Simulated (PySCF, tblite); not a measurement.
# C5H8O2: tautomers, NMR shifts

What do calculations give for the tautomers, NMR shifts of C5H8O2 (`CC(=O)CC(C)=O`)?

Programs: tblite 0.8.0 and PySCF 2.14.0, with routines of our own; each step states its level. All values are computed. Atoms count from 0.

## Step 1: The system as given

15 atoms, charge 0, multiplicity 1; geometry from: start built from the parent or by distance geometry.

## Step 2: Relaxing the molecule with GFN2-xTB

The job: settings as JSON, then the geometry in Å.

```
{"job": {"kind": "relax", "xc": "GFN2-xTB", "basis": "xTB"}, "charge": 0, "multiplicity": 1}
C     -2.402100     0.151000    -0.211200
C     -0.943700     0.141500    -0.479500
O     -0.465600     0.217100    -1.594200
C     -0.056100    -0.054500     0.727700
C      1.371500     0.368900     0.579100
C      2.216700    -0.362900    -0.442600
O      1.835800     1.307700     1.223700
H     -2.651800     0.987900     0.476700
H     -2.722800    -0.802800     0.225700
H     -2.958700     0.307800    -1.144200
H     -0.481400     0.499400     1.576000
H     -0.074600    -1.134100     1.027100
H      3.266000    -0.290600    -0.116700
H      1.958200    -1.420200    -0.468000
H      2.099700     0.099700    -1.423400
```

Run with:

```bash
> OMP_NUM_THREADS=1 python redox_run.py task.json out
```

One launch serves the whole session: the jobs run in the order shown.

Output:

```text
step      E/eV     max force
  0    -622.85924    2.033
  1    -622.91292    2.162
  2    -622.96087    0.363
  3    -622.96770    0.221
  4    -622.97521    0.199
  5    -622.97726    0.266
  6    -622.97945    0.113
  7    -622.98142    0.097
  8    -622.98268    0.102
  9    -622.98401    0.095
 10    -622.98582    0.139
 11    -622.98795    0.149
 12    -622.98991    0.117
 13    -622.99113    0.080
 14    -622.99178    0.064
 15    -622.99232    0.068
 16    -622.99297    0.073
 17    -622.99375    0.075
 18    -622.99449    0.052
 19    -622.99504    0.057
 20    -622.99546    0.052
 21    -622.99589    0.055
 22    -622.99637    0.054
 23    -622.99692    0.056
 24    -622.99760    0.067
 25    -622.99847    0.078
 26    -622.99956    0.092
 27    -623.00077    0.103
 28    -623.00206    0.103
 29    -623.00361    0.137
 30    -623.00562    0.141
 31    -623.00772    0.127
 32    -623.00919    0.113
 33    -623.01006    0.087
 34    -623.01065    0.078
 35    -623.01132    0.097
 36    -623.01218    0.086
 37    -623.01352    0.067
 38    -623.01400    0.070
 39    -623.01502    0.070
 40    -623.01598    0.078
 41    -623.01727    0.087
 42    -623.01862    0.091
 43    -623.01975    0.122
 44    -623.02138    0.117
 45    -623.02290    0.095
 46    -623.02499    0.096
 47    -623.02570    0.084
 48    -623.02662    0.059
 49    -623.02692    0.053
 50    -623.02718    0.051
 51    -623.02753    0.061
 52    -623.02807    0.059
 53    -623.02862    0.067
 54    -623.02913    0.063
 55    -623.02975    0.061
 56    -623.03052    0.065
 57    -623.03149    0.092
 58    -623.03222    0.116
 59    -623.03346    0.100
 60    -623.03452    0.072
 61    -623.03614    0.073
 62    -623.03730    0.123
 63    -623.03897    0.169
 64    -623.04144    0.152
 65    -623.04327    0.090
 66    -623.04494    0.113
 67    -623.04576    0.111
 68    -623.04714    0.118
 69    -623.04877    0.108
 70    -623.04999    0.104
 71    -623.05235    0.123
 72    -623.05488    0.140
 73    -623.05696    0.094
 74    -623.05786    0.251
 75    -623.05923    0.126
 76    -623.06029    0.115
 77    -623.06356    0.167
 78    -623.06452    0.105
 79    -623.06618    0.094
 80    -623.06751    0.092
 81    -623.06773    0.189
 82    -623.06970    0.110
 83    -623.07084    0.079
 84    -623.07293    0.101
 85    -623.07417    0.124
 86    -623.07641    0.140
 87    -623.07830    0.151
 88    -623.07870    0.366
 89    -623.08169    0.169
 90    -623.08352    0.168
 91    -623.08600    0.147
 92    -623.08908    0.236
 93    -623.09237    0.189
 94    -623.09493    0.439
 95    -623.09932    0.167
 96    -623.10191    0.119
 97    -623.10275    0.135
 98    -623.10337    0.049
 99    -623.10367    0.064
100    -623.10391    0.037
101    -623.10409    0.045
102    -623.10417    0.038
103    -623.10427    0.034
104    -623.10441    0.039
105    -623.10455    0.033
106    -623.10473    0.038
107    -623.10492    0.027
108    -623.10515    0.034
109    -623.10548    0.052
110    -623.10587    0.051
111    -623.10621    0.047
112    -623.10643    0.029
113    -623.10656    0.024
114    -623.10664    0.025
115    -623.10673    0.028
116    -623.10683    0.028
117    -623.10693    0.023
118    -623.10701    0.022
119    -623.10705    0.019
120    -623.10708    0.018
121    -623.10711    0.015
122    -623.10717    0.017
123    -623.10724    0.020
124    -623.10732    0.020
125    -623.10740    0.026
126    -623.10748    0.029
127    -623.10758    0.032
128    -623.10770    0.027
129    -623.10780    0.019
130    -623.10787    0.012
131    -623.10790    0.012
132    -623.10792    0.012
133    -623.10794    0.013
134    -623.10795    0.015
135    -623.10795    0.008
```

Along the way: (not every step is listed)

| step | energy from step 0 (eV) | largest force (eV/Å) |
| --- | --- | --- |
| 0 | 0.0000 | 2.0331 |
| 1 | -0.0537 | 2.1623 |
| 2 | -0.1016 | 0.3627 |
| 3 | -0.1085 | 0.2208 |
| 4 | -0.1160 | 0.1992 |
| 5 | -0.1180 | 0.2664 |
| 6 | -0.1202 | 0.1132 |
| 7 | -0.1222 | 0.0969 |
| 8 | -0.1234 | 0.1018 |
| 20 | -0.1362 | 0.0524 |
| 32 | -0.1499 | 0.1130 |
| 44 | -0.1621 | 0.1169 |
| 56 | -0.1713 | 0.0646 |
| 68 | -0.1879 | 0.1176 |
| 80 | -0.2083 | 0.0924 |
| 92 | -0.2298 | 0.2356 |
| 104 | -0.2452 | 0.0392 |
| 116 | -0.2476 | 0.0282 |
| 128 | -0.2485 | 0.0272 |
| 130 | -0.2486 | 0.0115 |
| 131 | -0.2487 | 0.0119 |
| 132 | -0.2487 | 0.0122 |
| 133 | -0.2487 | 0.0130 |
| 134 | -0.2487 | 0.0153 |
| 135 | -0.2487 | 0.0078 |

Close pairs (by a distance rule), those that changed most:

| bond | before (Å) | after (Å) | change (Å) |
| --- | --- | --- | --- |
| C3–H11 | 1.120 | 1.088 | -0.032 |
| C3–C4 | 1.496 | 1.524 | +0.027 |
| C4–O6 | 1.230 | 1.203 | -0.026 |
| C0–H7 | 1.112 | 1.089 | -0.023 |
| C4–C5 | 1.515 | 1.498 | -0.016 |
| C0–C1 | 1.483 | 1.498 | +0.016 |
| C5–H12 | 1.101 | 1.087 | -0.014 |
| C1–C3 | 1.511 | 1.524 | +0.013 |

The end geometry stands in the next job.

## Step 3: Harmonic vibrations with GFN2-xTB

The job: settings as JSON, then the geometry in Å.

```
{"job": {"kind": "ir", "xc": "GFN2-xTB", "basis": "xTB"}, "charge": 0, "multiplicity": 1}
C     -2.087712     0.640599    -0.162699
C     -1.029439    -0.358834    -0.518634
O     -0.866902    -0.818339    -1.618885
C     -0.100673    -0.709793     0.637213
C      1.023820     0.315362     0.555642
C      2.160521    -0.102471    -0.326771
O      0.950010     1.376914     1.117597
H     -1.622526     1.483204     0.346784
H     -2.802939     0.186912     0.521221
H     -2.608320     0.980488    -1.054028
H     -0.620500    -0.608521     1.587894
H      0.291177    -1.715481     0.499384
H      2.845211     0.726120    -0.486754
H      2.697672    -0.928344     0.136284
H      1.761772    -0.451835    -1.278073
```

Output:

```text
mode    cm-1     km/mol
  1      44.5     12.39
  2      66.4      9.79
  3     136.7      0.83
  4     166.4      0.78
  5     167.8      1.46
  6     326.9      1.41
  7     417.7      1.72
  8     484.6     10.40
  9     498.4      0.82
 10     532.9     29.93
 11     609.2      0.14
 12     832.4      0.52
 13     858.4     21.04
 14     925.0     30.62
 15     961.4      1.56
 16     964.8      2.00
 17    1019.5     19.28
 18    1054.2     10.06
 19    1103.4      3.86
 20    1147.2    449.22
 21    1198.9     85.43
 22    1209.8     60.06
 23    1367.7     89.97
 24    1368.3      3.89
 25    1429.4     12.06
 26    1445.5     12.07
 27    1449.2     13.56
 28    1451.6     15.88
 29    1453.3      0.71
 30    1762.1    682.24
 31    1786.2     47.97
 32    3017.6      0.07
 33    3018.3      1.96
 34    3020.0      6.90
 35    3024.3      0.09
 36    3026.1      3.28
 37    3033.3     15.43
 38    3057.8     11.24
 39    3058.2     10.76
ZPE 313.994  H(298)-E 338.348  G(298)-E 230.473 kJ/mol  S 361.82 J/(mol K)
```

Which atoms move in the most intense modes:

| cm⁻¹ | km/mol | atoms |
| --- | --- | --- |
| 533 | 29.9 | O6 16 %, O2 16 %, C1 10 % |
| 925 | 30.6 | C3 27 %, H10 13 %, H11 13 % |
| 1147 | 449.2 | C4 29 %, C1 28 % |
| 1199 | 85.4 | H11 36 %, H10 34 %, C3 19 % |
| 1210 | 60.1 | C4 29 %, C1 29 %, H10 10 % |
| 1368 | 90.0 | H7 21 %, H8 20 %, C0 13 %, H9 12 % |
| 1762 | 682.2 | C4 31 %, C1 31 %, O6 18 %, O2 18 % |
| 1786 | 48.0 | C1 31 %, C4 31 %, O2 18 %, O6 18 % |

## Step 4: Single point (C₅H₈O₂): M06-2X/def2-TZVP

Geometry: GFN2-xTB.

The job, as its differences from that of step 3:

```diff
@@ -1,2 +1,2 @@
-{"job": {"kind": "ir", "xc": "GFN2-xTB", "basis": "xTB"}, "charge": 0, "multiplicity": 1}
+{"job": {"kind": "sp", "xc": "M06-2X", "basis": "def2-TZVP", "grid": 3}, "charge": 0, "multiplicity": 1}
 C     -2.087712     0.640599    -0.162699
```

Output:

```text
coarse grid: 56040 points
cycle   1  E = -345.5459045522  dE =  1.301e+00  |g| = 1.055e+00  |ddm| = 2.901e+00
cycle   2  E = -345.1922048054  dE =  3.537e-01  |g| = 1.812e+00  |ddm| = 2.409e+00
cycle   3  E = -345.7745828776  dE = -5.824e-01  |g| = 9.753e-02  |ddm| = 1.668e+00
cycle   4  E = -345.7766747085  dE = -2.092e-03  |g| = 5.421e-02  |ddm| = 1.489e-01
cycle   5  E = -345.7773927039  dE = -7.180e-04  |g| = 1.105e-02  |ddm| = 4.619e-02
cycle   6  E = -345.7774303763  dE = -3.767e-05  |g| = 3.204e-03  |ddm| = 2.192e-02
cycle   7  E = -345.7774336330  dE = -3.257e-06  |g| = 1.295e-03  |ddm| = 9.134e-03
final grid: 177224 points
cycle   8  E = -345.7788930818  dE = -9.044e-06  |g| = 2.067e-03  |ddm| = 1.559e-02
cycle   9  E = -345.7788929004  dE =  1.814e-07  |g| = 2.518e-03  |ddm| = 2.813e-03
cycle  10  E = -345.7788940140  dE = -1.114e-06  |g| = 4.232e-04  |ddm| = 1.353e-03
cycle  11  E = -345.7788940468  dE = -3.280e-08  |g| = 1.474e-04  |ddm| = 4.572e-04
cycle  12  E = -345.7788940517  dE = -4.907e-09  |g| = 1.425e-05  |ddm| = 1.369e-04
converged SCF energy = -345.7788940517
```

Run time: 68 s. Hardware: 1 thread of Arm Neoverse N1, shared host; peak memory 0.77 GiB.

## Step 5: Single point (C5H8O2): M06-2X/def2-TZVP in methanol

Geometry: GFN2-xTB.

The job, as its differences from that of step 4:

```diff
@@ -1,2 +1,2 @@
-{"job": {"kind": "sp", "xc": "M06-2X", "basis": "def2-TZVP", "grid": 3}, "charge": 0, "multiplicity": 1}
+{"job": {"kind": "sp", "xc": "M06-2X", "basis": "def2-TZVP", "grid": 3, "solvent": "methanol"}, "charge": 0, "multiplicity": 1}
 C     -2.087712     0.640599    -0.162699
```

Output:

```text
final grid: 177224 points
cycle   1  E = -345.7906725550  dE = -1.291e-03  |g| = 4.943e-02  |ddm| = 2.212e-01
cycle   2  E = -345.7902506681  dE =  4.219e-04  |g| = 7.213e-02  |ddm| = 8.272e-02
cycle   3  E = -345.7911449731  dE = -8.943e-04  |g| = 3.611e-03  |ddm| = 4.276e-02
cycle   4  E = -345.7911499337  dE = -4.961e-06  |g| = 1.316e-03  |ddm| = 8.857e-03
cycle   5  E = -345.7911504932  dE = -5.595e-07  |g| = 4.811e-04  |ddm| = 3.757e-03
cycle   6  E = -345.7911505499  dE = -5.674e-08  |g| = 9.859e-05  |ddm| = 5.458e-04
cycle   7  E = -345.7911505536  dE = -3.688e-09  |g| = 2.843e-05  |ddm| = 3.128e-04
converged SCF energy = -345.7911505536
```

Wall time 61 s (1 thread of Arm Neoverse N1, shared host); peak memory 0.86 GiB.

## Step 6: Single point (C₅H₈O₂): M06-2X/def2-TZVP in water

Geometry: GFN2-xTB.

The job, as its differences from that of step 5:

```diff
@@ -1,2 +1,2 @@
-{"job": {"kind": "sp", "xc": "M06-2X", "basis": "def2-TZVP", "grid": 3, "solvent": "methanol"}, "charge": 0, "multiplicity": 1}
+{"job": {"kind": "sp", "xc": "M06-2X", "basis": "def2-TZVP", "grid": 3, "solvent": "water"}, "charge": 0, "multiplicity": 1}
 C     -2.087712     0.640599    -0.162699
```

Output:

```text
final grid: 177224 points
cycle   1  E = -345.7910122613  dE = -1.368e-03  |g| = 5.059e-02  |ddm| = 2.268e-01
cycle   2  E = -345.7905767876  dE =  4.355e-04  |g| = 7.364e-02  |ddm| = 8.479e-02
cycle   3  E = -345.7915090049  dE = -9.322e-04  |g| = 3.747e-03  |ddm| = 4.365e-02
cycle   4  E = -345.7915144433  dE = -5.438e-06  |g| = 1.342e-03  |ddm| = 9.382e-03
cycle   5  E = -345.7915150264  dE = -5.830e-07  |g| = 4.902e-04  |ddm| = 3.841e-03
cycle   6  E = -345.7915150853  dE = -5.892e-08  |g| = 1.006e-04  |ddm| = 5.496e-04
cycle   7  E = -345.7915150892  dE = -3.882e-09  |g| = 2.897e-05  |ddm| = 3.225e-04
converged SCF energy = -345.7915150892
```

Wall time 60 s (1 thread of Arm Neoverse N1, shared host); peak memory 0.87 GiB.

## Step 7: Optimising the geometry with GFN2-xTB

This step treats C₅H₈O₂, `CC(=O)/C=C(/C)O`.

The job: settings as JSON, then the geometry in Å.

```
{"job": {"kind": "relax", "xc": "GFN2-xTB", "basis": "xTB"}, "charge": 0, "multiplicity": 1}
C      2.410100     0.907600     0.404700
C      1.015400     0.879700    -0.238200
O      0.697100     1.674400    -1.071500
C      0.097700    -0.194000     0.203500
C     -1.143700    -0.340900    -0.263800
C     -2.094000    -1.419100     0.148300
O     -1.664600     0.516100    -1.242400
H      2.637500     1.953100     0.698200
H      3.139800     0.541600    -0.310800
H      2.428600     0.295400     1.317700
H      0.465500    -0.901700     0.966000
H     -3.000000    -0.985000     0.581400
H     -2.377100    -2.034400    -0.683500
H     -1.632600    -2.074400     0.905500
H     -0.988700     1.197600    -1.459000
```

Output:

```text
step      E/eV     max force
  0    -622.99334    2.756
  1    -623.12832    1.908
  2    -623.17809    0.625
  3    -623.18988    0.338
  4    -623.19946    0.327
  5    -623.20591    0.181
  6    -623.20929    0.181
  7    -623.21331    0.118
  8    -623.21506    0.095
  9    -623.21670    0.113
 10    -623.21832    0.102
 11    -623.21993    0.110
 12    -623.22097    0.087
 13    -623.22158    0.052
 14    -623.22202    0.051
 15    -623.22237    0.048
 16    -623.22261    0.038
 17    -623.22280    0.034
 18    -623.22301    0.048
 19    -623.22325    0.046
 20    -623.22345    0.042
 21    -623.22360    0.035
 22    -623.22374    0.033
 23    -623.22389    0.038
 24    -623.22406    0.035
 25    -623.22419    0.035
 26    -623.22430    0.038
 27    -623.22442    0.035
 28    -623.22456    0.031
 29    -623.22468    0.024
 30    -623.22475    0.017
 31    -623.22479    0.016
 32    -623.22483    0.014
 33    -623.22486    0.013
 34    -623.22489    0.013
 35    -623.22494    0.018
 36    -623.22501    0.026
 37    -623.22512    0.034
 38    -623.22530    0.037
 39    -623.22556    0.040
 40    -623.22597    0.061
 41    -623.22659    0.093
 42    -623.22749    0.110
 43    -623.22862    0.092
 44    -623.22937    0.160
 45    -623.22976    0.119
 46    -623.23128    0.096
 47    -623.23220    0.082
 48    -623.23341    0.118
 49    -623.23425    0.093
 50    -623.23533    0.120
 51    -623.23653    0.079
 52    -623.23751    0.096
 53    -623.23835    0.086
 54    -623.23892    0.105
 55    -623.23993    0.058
 56    -623.24048    0.062
 57    -623.24108    0.047
 58    -623.24123    0.052
 59    -623.24144    0.045
 60    -623.24162    0.045
 61    -623.24183    0.030
 62    -623.24200    0.030
 63    -623.24214    0.026
 64    -623.24225    0.044
 65    -623.24244    0.033
 66    -623.24270    0.033
 67    -623.24293    0.030
 68    -623.24304    0.028
 69    -623.24317    0.027
 70    -623.24330    0.024
 71    -623.24343    0.025
 72    -623.24353    0.029
 73    -623.24360    0.022
 74    -623.24367    0.017
 75    -623.24371    0.017
 76    -623.24375    0.018
 77    -623.24379    0.018
 78    -623.24385    0.023
 79    -623.24392    0.026
 80    -623.24397    0.021
 81    -623.24400    0.012
 82    -623.24401    0.013
 83    -623.24403    0.014
 84    -623.24406    0.018
 85    -623.24410    0.024
 86    -623.24414    0.022
 87    -623.24418    0.017
 88    -623.24419    0.009
```

Relaxation path: (not every step is listed)

| step | energy from step 0 (eV) | largest force (eV/Å) |
| --- | --- | --- |
| 0 | 0.0000 | 2.7561 |
| 1 | -0.1350 | 1.9077 |
| 2 | -0.1848 | 0.6253 |
| 3 | -0.1965 | 0.3379 |
| 4 | -0.2061 | 0.3267 |
| 5 | -0.2126 | 0.1809 |
| 6 | -0.2160 | 0.1810 |
| 7 | -0.2200 | 0.1183 |
| 8 | -0.2217 | 0.0947 |
| 15 | -0.2290 | 0.0483 |
| 22 | -0.2304 | 0.0331 |
| 29 | -0.2313 | 0.0243 |
| 36 | -0.2317 | 0.0262 |
| 43 | -0.2353 | 0.0916 |
| 50 | -0.2420 | 0.1204 |
| 57 | -0.2477 | 0.0468 |
| 64 | -0.2489 | 0.0442 |
| 71 | -0.2501 | 0.0250 |
| 78 | -0.2505 | 0.0231 |
| 83 | -0.2507 | 0.0145 |
| 84 | -0.2507 | 0.0185 |
| 85 | -0.2508 | 0.0235 |
| 86 | -0.2508 | 0.0218 |
| 87 | -0.2508 | 0.0167 |
| 88 | -0.2509 | 0.0094 |

Distances of close pairs at the start and the end, largest changes first:

| bond | before (Å) | after (Å) | change (Å) |
| --- | --- | --- | --- |
| C4–O6 | 1.401 | 1.322 | -0.079 |
| C1–C3 | 1.480 | 1.440 | -0.040 |
| C1–O2 | 1.195 | 1.233 | +0.039 |
| C0–C1 | 1.536 | 1.506 | -0.030 |
| C3–H10 | 1.103 | 1.076 | -0.027 |
| C3–C4 | 1.335 | 1.361 | +0.026 |
| C0–H7 | 1.109 | 1.087 | -0.023 |
| C5–H13 | 1.103 | 1.085 | -0.018 |

The next job starts from the end point, and lists it.

## Step 8: Infrared spectrum with GFN2-xTB

The job: settings as JSON, then the geometry in Å.

```
{"job": {"kind": "ir", "xc": "GFN2-xTB", "basis": "xTB"}, "charge": 0, "multiplicity": 1}
C      2.364032     0.907022     0.392298
C      0.967729     0.899438    -0.173195
O      0.572969     1.803397    -0.913499
C      0.134093    -0.214027     0.198366
C     -1.142243    -0.319001    -0.261615
C     -2.043984    -1.460107     0.081339
O     -1.681436     0.586582    -1.060061
H      2.905085     1.779528     0.036512
H      2.887760     0.002717     0.090156
H      2.318139     0.924695     1.479209
H      0.538147    -0.969306     0.849532
H     -2.969239    -1.076297     0.506864
H     -2.303227    -1.998507    -0.828880
H     -1.569840    -2.139375     0.781698
H     -0.986811     1.289219    -1.222546
```

Output:

```text
mode    cm-1     km/mol
  1      44.9      1.56
  2      85.9      0.53
  3     119.5      0.77
  4     161.1      0.07
  5     227.6      3.20
  6     367.1      6.85
  7     380.5      2.16
  8     479.5     10.51
  9     513.4      0.13
 10     597.2      2.76
 11     651.9     17.64
 12     800.4     28.09
 13     860.9    179.00
 14     926.9     28.75
 15     959.2     33.02
 16     990.7     48.99
 17    1005.7      4.17
 18    1016.1      4.24
 19    1017.4      4.39
 20    1169.3     32.81
 21    1224.6    313.70
 22    1286.4     73.28
 23    1369.8     41.10
 24    1384.4      6.98
 25    1393.8     92.24
 26    1447.8      6.36
 27    1454.3     15.98
 28    1458.4     65.49
 29    1460.4      8.32
 30    1581.1    588.16
 31    1670.5    364.04
 32    2806.1    305.97
 33    3018.5      7.06
 34    3024.9     14.64
 35    3031.4      6.32
 36    3033.4      7.12
 37    3058.5     14.86
 38    3070.6     15.55
 39    3127.7     19.23
ZPE 312.692  H(298)-E 336.640  G(298)-E 227.884 kJ/mol  S 364.77 J/(mol K)
```

The strongest bands and the atoms that carry them (share of the mass-weighted mode):

| cm⁻¹ | km/mol | atoms |
| --- | --- | --- |
| 861 | 179.0 | H14 88 % |
| 1225 | 313.7 | H14 41 %, C1 20 %, O6 11 % |
| 1286 | 73.3 | H14 28 %, C4 27 %, C1 19 % |
| 1394 | 92.2 | C4 27 %, H10 10 %, H12 10 % |
| 1458 | 65.5 | H12 39 %, H11 36 %, H13 17 % |
| 1581 | 588.2 | C4 35 %, C3 24 %, C1 18 % |
| 1670 | 364.0 | C1 43 %, O2 22 %, C4 20 %, C3 10 % |
| 2806 | 306.0 | H14 93 % |

## Step 9: Single point (C5H8O2, CC(=O)/C=C(/C)O): M06-2X/def2-TZVP

Geometry: GFN2-xTB.

The job, as its differences from that of step 8:

```diff
@@ -1,2 +1,2 @@
-{"job": {"kind": "ir", "xc": "GFN2-xTB", "basis": "xTB"}, "charge": 0, "multiplicity": 1}
+{"job": {"kind": "sp", "xc": "M06-2X", "basis": "def2-TZVP", "grid": 3}, "charge": 0, "multiplicity": 1}
 C      2.364032     0.907022     0.392298
```

Output:

```text
coarse grid: 56040 points
cycle   1  E = -345.6332814893  dE =  1.347e+00  |g| = 8.711e-01  |ddm| = 2.933e+00
cycle   2  E = -345.4918220151  dE =  1.415e-01  |g| = 1.284e+00  |ddm| = 1.981e+00
cycle   3  E = -345.7811830159  dE = -2.894e-01  |g| = 1.422e-01  |ddm| = 1.478e+00
cycle   4  E = -345.7849453424  dE = -3.762e-03  |g| = 6.272e-02  |ddm| = 1.244e-01
cycle   5  E = -345.7856781875  dE = -7.328e-04  |g| = 1.653e-02  |ddm| = 6.539e-02
cycle   6  E = -345.7857366785  dE = -5.849e-05  |g| = 5.730e-03  |ddm| = 1.657e-02
cycle   7  E = -345.7857453831  dE = -8.705e-06  |g| = 1.858e-03  |ddm| = 9.432e-03
final grid: 177224 points
cycle   8  E = -345.7871122943  dE = -8.217e-06  |g| = 2.598e-03  |ddm| = 1.846e-02
cycle   9  E = -345.7871112601  dE =  1.034e-06  |g| = 3.659e-03  |ddm| = 4.367e-03
cycle  10  E = -345.7871136605  dE = -2.400e-06  |g| = 2.717e-04  |ddm| = 2.585e-03
cycle  11  E = -345.7871136806  dE = -2.011e-08  |g| = 1.849e-04  |ddm| = 3.502e-04
cycle  12  E = -345.7871136888  dE = -8.135e-09  |g| = 5.857e-05  |ddm| = 2.843e-04
converged SCF energy = -345.7871136888
```

Run time: 61 s. Hardware: 1 thread of Arm Neoverse N1, shared host; peak memory 0.77 GiB.

## Step 10: Single point (C₅H₈O₂, CC(=O)/C=C(/C)O): M06-2X/def2-TZVP in methanol

Geometry: GFN2-xTB.

The job, as its differences from that of step 9:

```diff
@@ -1,2 +1,2 @@
-{"job": {"kind": "sp", "xc": "M06-2X", "basis": "def2-TZVP", "grid": 3}, "charge": 0, "multiplicity": 1}
+{"job": {"kind": "sp", "xc": "M06-2X", "basis": "def2-TZVP", "grid": 3, "solvent": "methanol"}, "charge": 0, "multiplicity": 1}
 C      2.364032     0.907022     0.392298
```

Output:

```text
final grid: 177224 points
cycle   1  E = -345.7958625492  dE = -1.020e-03  |g| = 3.184e-02  |ddm| = 2.362e-01
cycle   2  E = -345.7957658086  dE =  9.674e-05  |g| = 4.301e-02  |ddm| = 7.371e-02
cycle   3  E = -345.7960826315  dE = -3.168e-04  |g| = 3.327e-03  |ddm| = 2.863e-02
cycle   4  E = -345.7960859387  dE = -3.307e-06  |g| = 1.848e-03  |ddm| = 8.423e-03
cycle   5  E = -345.7960867582  dE = -8.194e-07  |g| = 7.155e-04  |ddm| = 3.560e-03
cycle   6  E = -345.7960868634  dE = -1.053e-07  |g| = 2.098e-04  |ddm| = 1.271e-03
cycle   7  E = -345.7960868771  dE = -1.363e-08  |g| = 6.364e-05  |ddm| = 3.020e-04
cycle   8  E = -345.7960868792  dE = -2.137e-09  |g| = 2.232e-05  |ddm| = 2.372e-04
converged SCF energy = -345.7960868792
```

Wall time 61 s (1 thread of Arm Neoverse N1, shared host); peak memory 0.86 GiB.

(Continued in part 2 of 4.)
